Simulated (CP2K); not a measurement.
# C2H8BNSi (SMILES CN1BC1[SiH3]): GFN2-xTB

What is the vertical electron affinity of C2H8BNSi at GFN2-xTB? 

The calculation is run with CP2K 2026.2.

2 further runs of the same task are left out: 2 set aside as unsound or not needed.

## (1) Starting point

C2H8BNSi has 13 atoms, charge 0, and is taken as a singlet. SMILES: `CN1BC1[SiH3]`. Geometry: a rough force-field guess.

Bond lengths: C1–N2 1.419 Å, N2–B3 1.581 Å, N2–C4 1.440 Å, B3–C4 1.530 Å, C4–Si5 1.823 Å, C1–H6 1.079 Å, C1–H7 1.128 Å, C1–H8 1.167 Å, B3–H9 1.211 Å, C4–H10 1.161 Å, Si5–H11 1.469 Å, Si5–H12 1.447 Å, Si5–H13 1.443 Å. Some angles: C1–N2–B3 110.6°, C1–N2–C4 115.7°, B3–N2–C4 60.6°, N2–B3–C4 55.1°, N2–C4–B3 64.2°, N2–C4–Si5 114.8°, B3–C4–Si5 119.0°, N2–C1–H6 114.0°, N2–C1–H7 110.2°, N2–C1–H8 112.6°.

## (2) Energy and forces at GFN2-xTB

The input, run.inp:

```
&GLOBAL
    PROJECT run
    RUN_TYPE ENERGY_FORCE
    PRINT_LEVEL MEDIUM
&END

&FORCE_EVAL
    METHOD QUICKSTEP
    &DFT
        ! Quickstep
        &QS
            METHOD XTB
            EPS_DEFAULT 1.0E-10
            &XTB
                GFN_TYPE TBLITE
                &TBLITE
                    METHOD GFN2
                &END
                CHECK_ATOMIC_CHARGES F
            &END
        &END
        ! no periodic images
        &POISSON
            PERIODIC NONE
            POISSON_SOLVER ANALYTIC
        &END
        &SCF
            SCF_GUESS ATOMIC
            EPS_SCF 1.0E-07
            MAX_SCF 150
            ADDED_MOS 2
            &DIAGONALIZATION
                ALGORITHM STANDARD
            &END
            &MIXING
                METHOD DIRECT_P_MIXING
                ALPHA 0.4
            &END
            &SMEAR ON
                METHOD FERMI_DIRAC
                ELECTRONIC_TEMPERATURE [K] 300
            &END
        &END
        &PRINT
            &MOMENTS
                PERIODIC F
                REFERENCE COM
                MAX_MOMENT 1
            &END
            &MO ON
                ENERGIES T
                OCCUPATION_NUMBERS T
                NDIGITS 6
                &EACH
                    QS_SCF 0
                &END
                ADD_LAST NUMERIC
            &END
            &HIRSHFELD OFF
            &END
        &END
    &END
    ! structure
    &SUBSYS
        &CELL
            ABC 20.6 20.9 20.5
            PERIODIC NONE
        &END
        &COORD
            C     -1.530200     0.335000     1.211000
            N     -0.174900     0.161400     0.829000
            B      0.304800     1.364300    -0.078100
            C      0.054800    -0.061200    -0.575100
            Si     1.483600    -1.127600    -0.956300
            H     -2.070600    -0.589500     1.340600
            H     -1.591800     0.923900     2.171300
            H     -2.133800     0.977600     0.445800
            H      1.045300     2.320900    -0.137900
            H     -0.951700    -0.175600    -1.143100
            H      1.107800    -2.540400    -0.809600
            H      1.969000    -0.829900    -2.286500
            H      2.508100    -0.793700     0.003700
        &END
        &TOPOLOGY
            &CENTER_COORDINATES
            &END
        &END
    &END
    ! extra output
    &PRINT
        &FORCES ON
        &END
    &END
&END
```

Started as:

```console
$ OMP_NUM_THREADS=1 cp2k.psmp -i run.inp > run.out 2>&1
```

Standard output:

```text
CP2K| version string:                                       CP2K version 2026.2
[...]
 GLOBAL| Method name                                                        CP2K
[...]
 GLOBAL| Run type                                                   ENERGY_FORCE
[...]
                             - Atoms:                                         13
[...]
                             - Spherical basis functions:                     33
[...]
 Number of electrons:                                                         28
[...]
  *** SCF run converged in    21 steps ***
[...]
  Fermi energy:                                                -0.28934204940869
[...]
 TB_DIPOLE| Moment [Debye]          0.70667876       0.16390531      -0.95883428
 TB_DIPOLE| Derivative [a.u.]       0.00000000       0.00000000       0.00000000
[...]
 ENERGY| Total FORCE_EVAL ( QS ) energy [hartree]            -14.167243569422304
 FORCES| Atomic forces [hartree/bohr]
 FORCES|   Atom     x               y               z               |f|
 FORCES|      1 -2.73552232E-02  3.58777367E-02  6.27966678E-03   4.55516678E-02
 FORCES|      2  1.93098370E-02  5.76969762E-02 -1.03953471E-02   6.17241776E-02
 FORCES|      3  2.15430947E-02 -3.41965334E-02  2.82095069E-02   4.92877683E-02
 FORCES|      4 -5.40600690E-02  2.12125321E-02 -3.23650506E-02   6.64827728E-02
 FORCES|      5  1.30441539E-02 -2.30084886E-02 -2.15309441E-03   2.65363207E-02
 FORCES|      6 -1.00268453E-04 -8.92887508E-03  5.69588248E-04   8.94758598E-03
 FORCES|      7  2.73330400E-03 -1.23365575E-02 -1.38137531E-02   1.87211478E-02
 FORCES|      8  1.07297562E-02 -1.80078704E-02  1.63233180E-02   2.65680593E-02
 FORCES|      9 -2.36755530E-02 -1.59350476E-02  5.01745756E-03   2.89764117E-02
 FORCES|     10  2.85960145E-02 -3.30941205E-03  6.38176178E-03   2.94857785E-02
 FORCES|     11  7.26769173E-04  4.12423245E-04 -1.30107977E-03   1.54631657E-03
 FORCES|     12  1.54529159E-03  6.03344811E-05 -7.85643711E-03   8.00719492E-03
 FORCES|     13  6.96289252E-03  4.62781928E-04  5.10346280E-03   8.64530924E-03
[...]
```

Run time: 0.53 s. Hardware: 1 thread of Arm Neoverse N1, shared host; peak memory 0.14 GiB.

## (3) The doublet anion, same level

The input, mol.inp:

```
&FORCE_EVAL
  METHOD Quickstep
  &DFT
    CHARGE -1
    MULTIPLICITY 2
    LSD T
    &QS
      METHOD XTB
      EPS_DEFAULT 1.0E-10
      &XTB
        GFN_TYPE TBLITE
        &TBLITE
          METHOD GFN2
        &END TBLITE
        CHECK_ATOMIC_CHARGES F
      &END XTB
    &END QS
    &POISSON
      PERIODIC NONE
      POISSON_SOLVER ANALYTIC
    &END POISSON
    &SCF
      SCF_GUESS ATOMIC
      EPS_SCF 1.0E-07
      MAX_SCF 150
      ADDED_MOS 4
      &DIAGONALIZATION
        ALGORITHM STANDARD
      &END DIAGONALIZATION
      &MIXING
        METHOD DIRECT_P_MIXING
        ALPHA 0.4
      &END MIXING
      &SMEAR ON
        METHOD FERMI_DIRAC
        ELECTRONIC_TEMPERATURE [K] 300
      &END SMEAR
    &END SCF
    &PRINT
      &MOMENTS
        PERIODIC F
        REFERENCE COM
        MAX_MOMENT 1
      &END MOMENTS
      &MO ON
        ENERGIES T
        OCCUPATION_NUMBERS T
        NDIGITS 6
        &EACH
          QS_SCF 0
        &END EACH
        ADD_LAST NUMERIC
      &END MO
      &HIRSHFELD OFF
      &END HIRSHFELD
    &END PRINT
  &END DFT
  &SUBSYS
    &CELL
      ABC [angstrom] 20.6 20.9 20.5
      PERIODIC NONE
    &END CELL
    &COORD
      C     -1.530200     0.335000     1.211000
      N     -0.174900     0.161400     0.829000
      B      0.304800     1.364300    -0.078100
      C      0.054800    -0.061200    -0.575100
      Si     1.483600    -1.127600    -0.956300
      H     -2.070600    -0.589500     1.340600
      H     -1.591800     0.923900     2.171300
      H     -2.133800     0.977600     0.445800
      H      1.045300     2.320900    -0.137900
      H     -0.951700    -0.175600    -1.143100
      H      1.107800    -2.540400    -0.809600
      H      1.969000    -0.829900    -2.286500
      H      2.508100    -0.793700     0.003700
    &END COORD
    &TOPOLOGY
      &CENTER_COORDINATES
      &END CENTER_COORDINATES
    &END TOPOLOGY
  &END SUBSYS
  &PRINT
    &FORCES ON
    &END FORCES
  &END PRINT
&END FORCE_EVAL

&GLOBAL
  PROJECT mol
  RUN_TYPE ENERGY_FORCE
  PRINT_LEVEL MEDIUM
&END GLOBAL
```

Started as:

```console
$ OMP_NUM_THREADS=1 cp2k.psmp -i mol.inp > mol.out 2>&1
```

Standard output:

```text
CP2K| version string:                                       CP2K version 2026.2
[...]
 GLOBAL| Method name                                                        CP2K
[...]
 GLOBAL| Run type                                                   ENERGY_FORCE
[...]
                             - Atoms:                                         13
[...]
                             - Spherical basis functions:                     33
[...]
 Number of electrons:                                                         15
[...]
  *** SCF run converged in    27 steps ***
[...]
  Fermi energy:                                                 0.00844149999154
[...]
 TB_DIPOLE| Moment [Debye]          0.16558085      -1.59663761      -0.45749997
 TB_DIPOLE| Derivative [a.u.]       0.00000000       0.00000000       0.00000000
[...]
 ENERGY| Total FORCE_EVAL ( QS ) energy [hartree]            -14.294090955555800
 FORCES| Atomic forces [hartree/bohr]
 FORCES|   Atom     x               y               z               |f|
 FORCES|      1 -6.75474076E-03  2.84853459E-02 -1.07913873E-03   2.92951531E-02
 FORCES|      2  1.24273517E-02  2.68867578E-02  1.98287872E-02   3.56443210E-02
 FORCES|      3 -3.89080159E-03  1.31818623E-02  3.08394463E-03   1.40858278E-02
 FORCES|      4 -4.12715757E-02  1.57639556E-02 -3.43953407E-02   5.59900413E-02
 FORCES|      5 -3.96009103E-03 -1.16782768E-02  9.33435402E-03   1.54659185E-02
 FORCES|      6 -6.76558831E-03 -1.37340288E-02  2.84927492E-03   1.55728964E-02
 FORCES|      7  1.32936324E-03 -1.01284739E-02 -1.03779539E-02   1.45621124E-02
 FORCES|      8  6.21774387E-03 -1.21162194E-02  1.15193108E-02   1.78369737E-02
 FORCES|      9  1.20242518E-03 -1.34393406E-02  8.91845991E-03   1.61740727E-02
 FORCES|     10  2.24673211E-02 -9.42540571E-03  2.44087990E-03   2.44862550E-02
 FORCES|     11  7.18166732E-03 -9.18447065E-03 -4.09396956E-03   1.23568375E-02
 FORCES|     12  3.09605518E-03 -1.80158644E-03 -1.55315115E-02   1.59392321E-02
 FORCES|     13  8.72086980E-03 -2.81011924E-03  7.50290303E-03   1.18424615E-02
[...]
```

Wall time 0.61 s (1 thread of Arm Neoverse N1, shared host); peak memory 0.14 GiB.

## (4) What came out

Level: GFN2-xTB.

```
                                                   quantity         value
                             singlet C2H8BNSi: total energy  -14.16724 Eh
singlet C2H8BNSi: dipole moment (from atomic charges alone)        1.20 D
                              singlet C2H8BNSi: HOMO energy      -9.35 eV
                              singlet C2H8BNSi: LUMO energy      -6.98 eV
                            singlet C2H8BNSi: HOMO–LUMO gap       2.37 eV
                 singlet C2H8BNSi: largest force on an atom    3.419 eV/Å
                                doublet anion: total energy  -14.29409 Eh
          doublet anion: HOMO energy (highest over α and β)      -0.08 eV
           doublet anion: LUMO energy (lowest over α and β)       0.55 eV
                    doublet anion: largest force on an atom    2.879 eV/Å
          vertical electron affinity (to the doublet anion)      3.452 eV
```

At fixed nuclei the extra electron is bound by 3.45 eV (333 kJ/mol). The largest force (singlet C2H8BNSi) is 3.42 eV/Å: the shape isn't a stationary point for this species at this level. A minimal valence basis can't be trusted even for the sign of an electron affinity. xTB total energies overstate such differences by several eV unless an empirical shift is taken off; none is applied here. The dipole (singlet C2H8BNSi) comes from point charges on the atoms alone, without atomic dipoles, so it is partial.
